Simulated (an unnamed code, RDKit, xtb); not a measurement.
**Isomers of CH10OSi4, a sample narrowed down**

Which of a sample of isomers of CH10OSi4 is the most stable in the gas at 298.15 K, and what are its properties? The sample is small against all isomers, and the most stable one of this formula need not be in it.

The funnel: GFN2-xTB relaxations, single points with a density functional, relaxations at PBE-D3(BJ)/def2-SVP, harmonic vibrations (at GFN2-xTB), and a last energy at a higher level. All values are calculated.

### 1 Candidates

Isomers were taken from a list of plausible structures; this is a sample, not all of them. That gives 7 candidates.

| label | SMILES | spin |
| --- | --- | --- |
| c251 | [SiH3][Si@H]1[SiH2]CO[SiH2]1 | singlet |
| c262 | O=C[SiH2][SiH2][SiH2][SiH3] | singlet |
| c266 | [SiH3]C[SiH]1[SiH2]O[SiH2]1 | singlet |
| c543 | [SiH3][Si]1([SiH3])OC[SiH2]1 | singlet |
| c632 | [SiH3][SiH2][Si@@H]1OC[SiH2]1 | singlet |
| c848 | C[Si@@H]1[SiH2][SiH2][Si@@H]1O | singlet |
| c965 | [SiH3][C@@H]1[SiH2]O[SiH2][SiH2]1 | singlet |

Candidates are built by distance geometry, with a force field where one applies, in up to four conformers (letters a to d).

**Question.** With final energies at CCSD(T)/def2-SVP + MP2/def2-TZVPP - MP2/def2-SVP, which structure will this search put lowest in free energy, and by what margin?

| quantity | value |
| --- | --- |
| lowest structure found | [SiH3][C@@H]1[SiH2]O[SiH2][SiH2]1, singlet |
| next finalist | [SiH3]C[SiH]1[SiH2]O[SiH2]1, singlet, 18.4 kcal/mol higher in G |
| share at equilibrium, among the finalists | 100.0 % |

`[SiH3][C@@H]1[SiH2]O[SiH2][SiH2]1` comes out lowest. The margin of 18.4 kcal/mol over the next finalist is beyond the usual error of the last level; it says nothing of structures that weren't ranked. PBE-D3(BJ)/def2-SVP, HF/def2-SVP and MP2/def2-SVP already put its bonding pattern lowest among the structures in one piece. The search is not exhaustive (a finite list of starts, one conformer a finalist), so a lower isomer can't be ruled out. Only 7 drawn patterns were tried, so whole families of isomers are missing, and the result ranks this sample alone.
